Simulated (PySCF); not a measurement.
# C6H9AsO: the cost of one run

Computed with PySCF 2.14.0 and routines of our own; the level stands in each step. Atoms count from 0.

## Step 1: The system as given

17 atoms, charge 0, multiplicity 1; geometry from: GFN2-xTB.

## Step 2: Magnetic properties: GIAO HF/pcSseg-1

The job: settings as JSON, then the geometry in Å.

```
{"job": {"kind": "mag", "xc": "HF", "basis": "pcSseg-1", "isotopologues": 2}, "charge": 0, "multiplicity": 1}
O      3.127886    -0.061980    -0.126471
C      2.178870    -0.804600    -0.035519
C      0.815322    -0.397769     0.265880
C     -0.188119    -1.292341     0.321402
C     -1.569487    -0.872716     0.589984
As    -2.100901     0.474618    -0.811092
C     -0.443818     1.562295    -0.636537
C      0.518588     1.055961     0.451632
H      2.297468    -1.898310    -0.181052
H      0.003425    -2.337531     0.112113
H     -2.269679    -1.708356     0.599641
H     -1.650479    -0.334165     1.539321
H     -1.586904    -0.386495    -1.940420
H     -0.727150     2.592791    -0.401566
H      0.069174     1.580999    -1.600544
H      1.453479     1.618974     0.408309
H      0.065324     1.220654     1.435008
```

Level: GIAO HF/pcSseg-1 magnetisability, rotational g tensor and spin-rotation constants, non-relativistic, gas phase.

The run is started by

```console
$ OMP_NUM_THREADS=1 python excited_run.py task.json out
```

One launch serves the whole session: the jobs run in the order shown.

**Question.** How long does this first job take on 1 thread of Arm Neoverse N1, shared host, and how much memory does it need?

About 47 s, with a peak of 0.93 GiB.
